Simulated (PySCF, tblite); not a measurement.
**C₂H₆BrSi₃ radical: geometry, infrared bands and EPR parameters**

Wanted: the infrared bands and EPR parameters of C₂H₆BrSi₃ radical (`[C]#C[Si@@H]([SiH3])[SiH2]Br`), by calculation.

The runs use tblite 0.8.0 and PySCF 2.14.0, with density-fitted response routines of our own; the level of theory stands in each step. All values are computed, except where a source is named. Atoms are numbered from 0 throughout.

## Step 1: The starting structure

12 atoms, charge 0, multiplicity 2; geometry from: force field or distance geometry start.

Bonds of the start (Å): C0–C1 1.22, C1–Si2 1.82, Si2–Si3 2.22, Si2–Si4 2.25, Si4–Br5 2.24, Si2–H6 1.46, Si3–H7 1.47, Si3–H8 1.47, Si3–H9 1.49, Si4–H10 1.49, Si4–H11 1.47.

## Step 2: Geometry optimisation with GFN2-xTB

The job: settings as JSON, then the geometry in Å.

```
{"job": {"kind": "relax", "xc": "GFN2-xTB", "basis": "xTB"}, "charge": 0, "multiplicity": 2}
C      0.084700     3.219400     0.736000
C      0.083300     2.119900     0.209000
Si     0.092000     0.458400    -0.539100
Si     1.831400    -0.719700     0.173300
Si    -1.869500    -0.571600    -0.140500
Br    -2.569100    -0.291800     1.971200
H      0.176600     0.674200    -1.984100
H      2.845900    -0.763100    -0.886100
H      1.474400    -2.065300     0.651800
H      2.507100    -0.049100     1.323600
H     -2.863000    -0.002300    -1.096700
H     -1.792600    -2.009700    -0.444600
```

Run with:

```sh
OMP_NUM_THREADS=1 python probes_run.py task.json out
```

The driver reads the jobs from task.json and runs them one after another.

The program printed:

```text
step      E/eV     max force
  0    -447.44579    2.472
  1    -447.48570    4.565
  2    -447.60396    0.458
  3    -447.62380    0.503
  4    -447.67308    0.555
  5    -447.69630    0.531
  6    -447.72051    0.373
  7    -447.73665    0.392
  8    -447.74974    0.316
  9    -447.75697    0.213
 10    -447.76284    0.272
 11    -447.76775    0.206
 12    -447.77071    0.137
 13    -447.77291    0.137
 14    -447.77538    0.161
 15    -447.77836    0.203
 16    -447.78085    0.156
 17    -447.78198    0.073
 18    -447.78232    0.062
 19    -447.78251    0.056
 20    -447.78271    0.041
 21    -447.78291    0.039
 22    -447.78310    0.041
 23    -447.78330    0.052
 24    -447.78349    0.050
 25    -447.78365    0.031
 26    -447.78377    0.035
 27    -447.78389    0.034
 28    -447.78410    0.054
 29    -447.78451    0.081
 30    -447.78526    0.109
 31    -447.78626    0.111
 32    -447.78705    0.074
 33    -447.78749    0.065
 34    -447.78771    0.067
 35    -447.78803    0.062
 36    -447.78871    0.084
 37    -447.78987    0.123
 38    -447.79132    0.120
 39    -447.79231    0.059
 40    -447.79268    0.049
 41    -447.79284    0.044
 42    -447.79315    0.057
 43    -447.79373    0.089
 44    -447.79471    0.122
 45    -447.79551    0.129
 46    -447.79642    0.080
 47    -447.79681    0.047
 48    -447.79730    0.052
 49    -447.79773    0.069
 50    -447.79894    0.114
 51    -447.80026    0.131
 52    -447.80142    0.098
 53    -447.80203    0.068
 54    -447.80245    0.059
 55    -447.80285    0.097
 56    -447.80361    0.094
 57    -447.80457    0.075
 58    -447.80559    0.074
 59    -447.80582    0.122
 60    -447.80662    0.075
 61    -447.80730    0.079
 62    -447.80826    0.062
 63    -447.81061    0.103
 64    -447.81392    0.121
 65    -447.81447    0.224
 66    -447.81447    0.240
 67    -447.81724    0.221
 68    -447.81787    0.226
 69    -447.81902    0.107
 70    -447.82032    0.109
 71    -447.82222    0.189
 72    -447.82766    0.149
 73    -447.82911    0.138
 74    -447.82971    0.066
 75    -447.82990    0.133
 76    -447.83019    0.051
 77    -447.83044    0.043
 78    -447.83084    0.091
 79    -447.83105    0.105
 80    -447.83145    0.101
 81    -447.83199    0.091
 82    -447.83295    0.075
 83    -447.83411    0.053
 84    -447.83487    0.068
 85    -447.83496    0.085
 86    -447.83549    0.052
 87    -447.83569    0.047
 88    -447.83605    0.032
 89    -447.83633    0.041
 90    -447.83683    0.054
 91    -447.83726    0.057
 92    -447.83764    0.057
 93    -447.83794    0.042
 94    -447.83822    0.033
 95    -447.83856    0.036
 96    -447.83888    0.051
 97    -447.83918    0.088
 98    -447.83942    0.062
 99    -447.83967    0.048
100    -447.83997    0.049
101    -447.84046    0.061
102    -447.84079    0.050
103    -447.84098    0.025
104    -447.84104    0.015
105    -447.84107    0.013
106    -447.84111    0.018
107    -447.84117    0.016
108    -447.84135    0.028
109    -447.84156    0.045
110    -447.84182    0.051
111    -447.84205    0.036
112    -447.84223    0.037
113    -447.84238    0.040
114    -447.84258    0.059
115    -447.84291    0.057
116    -447.84381    0.068
117    -447.84432    0.051
118    -447.84469    0.097
119    -447.84526    0.056
120    -447.84580    0.095
121    -447.84614    0.109
122    -447.84680    0.059
123    -447.84723    0.057
124    -447.84687    0.145
125    -447.84807    0.036
126    -447.84850    0.040
127    -447.84593    0.234
128    -447.84937    0.033
129    -447.84989    0.030
130    -447.84840    0.213
131    -447.85097    0.029
132    -447.85157    0.028
133    -447.84961    0.218
134    -447.85256    0.023
135    -447.85301    0.029
136    -447.85338    0.095
137    -447.85381    0.035
138    -447.85397    0.029
139    -447.85427    0.031
140    -447.85441    0.040
141    -447.85469    0.032
142    -447.85513    0.043
143    -447.85568    0.057
144    -447.85593    0.067
145    -447.85615    0.028
146    -447.85617    0.051
147    -447.85629    0.021
148    -447.85632    0.021
149    -447.85636    0.015
150    -447.85645    0.011
151    -447.85647    0.013
152    -447.85654    0.018
153    -447.85662    0.029
154    -447.85672    0.049
155    -447.85684    0.059
156    -447.85698    0.064
157    -447.85709    0.053
158    -447.85723    0.034
159    -447.85731    0.026
160    -447.85737    0.013
161    -447.85740    0.010
162    -447.85744    0.010
```

The steps of the relaxation: (not every step is listed)

```
step  energy from step 0 (eV)  largest force (eV/Å)
   0                   0.0000                2.4718
   1                  -0.0399                4.5653
   2                  -0.1582                0.4585
   3                  -0.1780                0.5029
   4                  -0.2273                0.5547
   5                  -0.2505                0.5307
   6                  -0.2747                0.3732
   7                  -0.2909                0.3921
   8                  -0.3039                0.3159
  22                  -0.3373                0.0406
  36                  -0.3429                0.0838
  50                  -0.3532                0.1136
  64                  -0.3681                0.1207
  78                  -0.3851                0.0907
  92                  -0.3919                0.0569
 106                  -0.3953                0.0177
 120                  -0.4000                0.0949
 134                  -0.4068                0.0230
 148                  -0.4105                0.0210
 157                  -0.4113                0.0532
 158                  -0.4114                0.0340
 159                  -0.4115                0.0265
 160                  -0.4116                0.0133
 161                  -0.4116                0.0101
 162                  -0.4117                0.0097
```

Close pairs (by a distance rule), those that changed most:

```
   bond  before (Å)  after (Å)  change (Å)
Si2–Si3       2.218      2.336      +0.118
Si2–Si4       2.251      2.335      +0.084
 C1–Si2       1.822      1.870      +0.048
Si4–H10       1.492      1.460      -0.032
 Si3–H9       1.493      1.463      -0.030
  C0–C1       1.219      1.201      -0.018
 Si2–H6       1.463      1.480      +0.016
Si4–H11       1.472      1.460      -0.012
```

The final coordinates are the input of the step that follows.

## Step 3: Infrared spectrum with GFN2-xTB

The job: settings as JSON, then the geometry in Å.

```
{"job": {"kind": "ir", "xc": "GFN2-xTB", "basis": "xTB"}, "charge": 0, "multiplicity": 2}
C      0.070163     3.260113    -0.629233
C      0.093994     2.061011    -0.564983
Si     0.151858     0.194453    -0.670710
Si     1.984437    -0.533017     0.582899
Si    -2.024705    -0.307707     0.008021
Br    -2.044689    -2.512863     0.446963
H      0.252069    -0.177841    -2.099370
H      3.224157    -0.397575    -0.181054
H      1.784352    -1.936898     0.941215
H      2.088879     0.261402     1.807032
H     -2.459091     0.260471     1.280907
H     -3.120226    -0.172234    -0.947714
```

The program printed:

```text
mode    cm-1     km/mol
  1     -18.3      0.30
  2      18.8      7.68
  3      48.7      7.43
  4      58.6      1.21
  5      93.3     21.27
  6     105.2      3.67
  7     118.5      1.38
  8     206.2      8.12
  9     332.6     11.56
 10     352.5      5.52
 11     398.2      7.35
 12     420.3     19.86
 13     434.8     15.87
 14     479.7     27.65
 15     520.6     31.26
 16     582.5    392.47
 17     595.6     61.53
 18     632.8     55.86
 19     684.1    524.57
 20     756.3    767.33
 21     785.9     72.84
 22     790.9    180.01
 23     796.2    188.68
 24    2102.7    217.05
 25    2172.8     62.42
 26    2259.2     15.41
 27    2264.6    135.12
 28    2268.3    327.39
 29    2270.3    509.78
 30    2286.5    196.08
```

The strongest bands and the atoms that carry them (share of the mass-weighted mode):

```
cm⁻¹  km/mol                                 atoms
 582   392.5                               H6 76 %
 684   524.6                    H10 43 %, H11 31 %
 756   767.3             H9 29 %, H7 26 %, H8 25 %
 796   188.7  H10 33 %, H11 33 %, H7 17 %, H9 11 %
2103   217.1                               H6 96 %
2268   327.4                      H8 65 %, H7 17 %
2270   509.8  H11 41 %, H10 21 %, H9 19 %, H7 10 %
2286   196.1                    H10 57 %, H11 40 %
```

## Step 4: g tensor and hyperfine couplings: B3LYP/def2-TZVP-core+pcH-1

Settings changed since step 3:

```diff
@@ -1,2 +1,2 @@
-{"job": {"kind": "ir", "xc": "GFN2-xTB", "basis": "xTB"}, "charge": 0, "multiplicity": 2}
+{"job": {"kind": "epr", "basis": "pcH-1"}, "charge": 0, "multiplicity": 2}
 C      0.070163     3.260113    -0.629233
```

Method: UKS B3LYP, def2-TZVP-core on Br, pcH-1 on C H Si, non-relativistic, mean-field spin-orbit, GIAO.

The program printed:

```text
UKS, coarse grid
  cycle   1  E = -3522.15543447  |g| = 1.64e+00
  cycle   2  E = -3517.19878961  |g| = 2.19e+00
  cycle   3  E = -3514.12134364  |g| = 2.83e+00
  cycle   4  E = -3521.83804577  |g| = 8.36e-01
  cycle   5  E = -3521.98585379  |g| = 7.70e-01
  cycle   6  E = -3522.37922202  |g| = 1.77e-01
  cycle   7  E = -3522.38329768  |g| = 1.72e-01
  cycle   8  E = -3522.39710899  |g| = 9.27e-02
  cycle   9  E = -3522.40395215  |g| = 4.38e-02
  cycle  10  E = -3522.40556022  |g| = 1.36e-02
  cycle  11  E = -3522.40583515  |g| = 9.30e-03
  cycle  12  E = -3522.40600611  |g| = 7.76e-03
  cycle  13  E = -3522.40637379  |g| = 4.94e-03
  cycle  14  E = -3522.40659518  |g| = 2.39e-03
  cycle  15  E = -3522.40669829  |g| = 1.77e-03
  cycle  16  E = -3522.40672971  |g| = 1.40e-03
  cycle  17  E = -3522.40675151  |g| = 1.41e-03
  cycle  18  E = -3522.40675382  |g| = 6.04e-04
UKS, final grid
  cycle   1  E = -3522.40678385  |g| = 1.33e-03
  cycle   2  E = -3522.40677855  |g| = 3.53e-03
  cycle   3  E = -3522.40678504  |g| = 1.52e-04
  cycle   4  E = -3522.40678519  |g| = 1.33e-04
  cycle   5  E = -3522.40678538  |g| = 9.63e-05
  cycle   6  E = -3522.40678558  |g| = 5.61e-05
  cycle   7  E = -3522.40678563  |g| = 3.71e-05
  cycle   8  E = -3522.40678565  |g| = 1.40e-05
  cycle   9  E = -3522.40678565  |g| = 3.95e-06
E = -3522.40678565 Eh   <S^2> = 0.7680 (exact 0.7500)
g shifts (ppm)      1          2          3
  rmc          -174       -174       -174
  gc              9          9         18
  oz_so          63       1205       1642
  total        -102       1040       1486
hyperfine (MHz)  atom isotope    a_iso     a_fc   dipolar eigenvalues
    0   13C     869.77     869.86    -58.15    -56.28    114.43
    1   13C     116.14     116.25    -29.81    -27.48     57.29
    2  29Si      -3.13      -3.13    -10.52      5.13      5.39
    3  29Si       4.54       4.54     -0.41     -0.06      0.48
    4  29Si       2.26       2.34     -0.92      0.40      0.52
    5  79Br       1.04      -0.50     -6.75     -5.65     12.41
    6    1H      -9.91      -9.91     -1.28     -1.01      2.29
    7    1H      -0.26      -0.26     -0.55     -0.48      1.04
    8    1H       2.08       2.08     -0.37     -0.27      0.64
    9    1H      -0.07      -0.07     -0.74     -0.67      1.41
   10    1H      -0.19      -0.19     -0.77     -0.66      1.44
   11    1H       0.50       0.49     -0.63     -0.52      1.15
```

Run time: 4.1 min. Hardware: 1 thread of Arm Neoverse V1, shared host; peak memory 1.4 GiB.

Principal g values 2.00222, 2.00336, 2.00380; g(iso) = 2.00313, against 2.00232 for a free electron.

Hyperfine couplings; where a row names several nuclei, a(iso) is their mean (it holds for fast rotation or exchange) and the dipolar term the largest among them:

```
    nuclei  isotope  a(iso) (MHz)  a(iso) (G, at g = 2.0023)  largest dipolar term (MHz)
        C0      13C         869.8                      310.4                       114.4
        C1      13C         116.1                       41.4                        57.3
        H6       1H          -9.9                       -3.5                         2.3
       Si3     29Si           4.5                        1.6                         0.5
       Si2     29Si          -3.1                       -1.1                       -10.5
       Si4     29Si           2.3                        0.8                        -0.9
       Br5     79Br           1.0                        0.4                        12.4
H7, H8, H9       1H           0.6                        0.2                         1.4
       H11       1H           0.5                        0.2                         1.1
       H10       1H          -0.2                       -0.1                         1.4
```

Mulliken spin populations:

```
atom  value (e)
  C0       1.10
  C1      -0.15
 Si2       0.04
 Si3       0.00
 Si4       0.00
 Br5       0.01
  H6      -0.01
  H7       0.00
  H8       0.00
  H9       0.00
 H10       0.00
 H11       0.00
```

In first order the couplings over 0.8 MHz of 1H, 79Br give 8 distinct lines over 4.6 G, if the averaged nuclei exchange fast; the same motion can average rows kept apart here too.

The fields below are evaluated on a grid from the run's orbitals.

ELF in a plane through or near 5 of the atoms.

Values, 10 rows by 14 columns:
```
0.00 0.00 0.00 0.00 0.00 0.00 0.00 0.00 0.00 0.00 0.00 0.00 0.00 0.00
0.00 0.00 0.00 0.00 0.00 0.00 0.00 0.00 0.07 0.13 0.09 0.01 0.00 0.00
0.00 0.00 0.00 0.07 0.79 0.66 0.00 0.23 0.80 0.69 0.82 0.50 0.02 0.00
0.00 0.00 0.01 0.35 1.00 1.00 0.09 0.11 0.76 0.25 0.73 0.50 0.02 0.00
0.00 0.01 0.30 0.55 0.50 0.12 0.56 0.29 0.45 0.15 0.23 0.16 0.02 0.00
0.00 0.02 0.53 0.73 0.26 0.79 0.48 0.14 0.93 0.11 0.79 0.94 0.41 0.00
0.00 0.00 0.01 0.02 0.01 0.11 0.86 0.90 0.37 0.02 0.06 0.13 0.01 0.00
0.00 0.00 0.00 0.00 0.05 0.50 0.85 0.80 0.72 0.20 0.00 0.00 0.00 0.00
0.00 0.00 0.00 0.00 0.01 0.45 0.86 0.89 0.70 0.09 0.00 0.00 0.00 0.00
0.00 0.00 0.00 0.00 0.00 0.00 0.10 0.15 0.03 0.00 0.00 0.00 0.00 0.00
```
The map spans 11.6 Å across and 11.8 Å up, centred on the molecule. Atoms in the plane (x, y in Å): C1 (0.0, -2.1), Si3 (-2.0, 0.6), Si4 (2.0, 0.4), Br5 (2.0, 2.6), H8 (-1.9, 2.1).

log10 of the density (e/Å³) in the same plane.

Values, 10 rows by 14 columns:
```
-4.0 -4.0 -4.0 -4.0 -4.0 -4.0 -4.0 -4.0 -3.7 -3.5 -3.6 -4.0 -4.0 -4.0
-4.0 -4.0 -4.0 -4.0 -3.8 -3.8 -3.7 -3.0 -2.3 -2.0 -2.2 -2.8 -3.7 -4.0
-4.0 -4.0 -3.7 -2.7 -2.0 -2.0 -2.5 -1.8 -0.7 -0.1 -0.5 -1.6 -2.8 -4.0
-4.0 -3.6 -2.6 -1.5 -0.2 -0.2 -1.6 -1.5 -0.4  0.6 -0.1 -1.3 -2.6 -3.9
-4.0 -2.9 -1.8 -0.7  0.8 -0.2 -0.9 -1.1 -0.7  0.1 -0.6 -1.4 -2.5 -3.6
-4.0 -2.9 -1.8 -0.9 -0.7 -0.5 -0.4 -0.4 -0.4 -0.4 -0.4 -0.9 -2.1 -3.4
-4.0 -3.8 -3.0 -2.5 -2.1 -1.3 -0.2  0.1 -0.8 -1.7 -2.0 -2.3 -3.0 -4.0
-4.0 -4.0 -4.0 -3.9 -2.4 -1.2  0.0  0.3 -0.7 -1.9 -3.2 -4.0 -4.0 -4.0
-4.0 -4.0 -4.0 -4.0 -2.9 -1.7 -0.6 -0.3 -1.2 -2.4 -3.8 -4.0 -4.0 -4.0
-4.0 -4.0 -4.0 -4.0 -4.0 -3.2 -2.5 -2.4 -2.8 -3.8 -4.0 -4.0 -4.0 -4.0
```
The map spans 11.6 Å across and 11.8 Å up, centred on the molecule. Atoms in the plane (x, y in Å): C1 (0.0, -2.1), Si3 (-2.0, 0.6), Si4 (2.0, 0.4), Br5 (2.0, 2.6), H8 (-1.9, 2.1).

On the surface of density 0.002 e/bohr³ the electrostatic potential runs from -0.48 V near C0 to 1.50 V near Si4.

The spin density lies nearest to C0 83 %; C1 14 % (beta excess).

## Step 5: Outcome

| quantity | value |
| --- | --- |
| strongest single infrared mode (GFN2-xTB) | 756 cm⁻¹, 767 km/mol |
| zero-point energy (GFN2-xTB) | 35.5 kcal/mol |
| g(iso) (B3LYP) | 2.00313 |
| ⟨S²⟩ | 0.768 (exact 0.75) |
| largest a(iso) (averaged by class) | 13C on C0, 869.8 MHz |
| potential on the surface of density 0.002 e/bohr³, 1st and 99th percentile | -0.48 V and 1.50 V |

What this shows: Relaxing lowered the energy by 0.412 eV in 162 steps; the close pair that moved most is Si2–Si3, from 2.218 to 2.336 Å. The lowest mode is slightly imaginary (18i cm⁻¹), a soft motion within the noise of the Hessian, so the minimum is not strictly shown. The strongest single mode, at 756 cm⁻¹, has its largest shares on H9, H7 and H8 (the list is cut at 3 atoms). Unscaled tight-binding wavenumbers are off by several per cent, some by more. Its intensities can rank the bands wrongly. Most of the unpaired spin sits on C0 (1.10 e). The isotropic g lies 0.8 ppt above the free-electron value. The hyperfine terms hold no scalar relativity, which the heavier nuclei need. These values are for one conformer; the search (at its own cheap level) found 2 more, at 0.03, 0.05 kcal/mol (those within 0.05 may be mirror or relabelled copies), and measured spectra average over such forms.
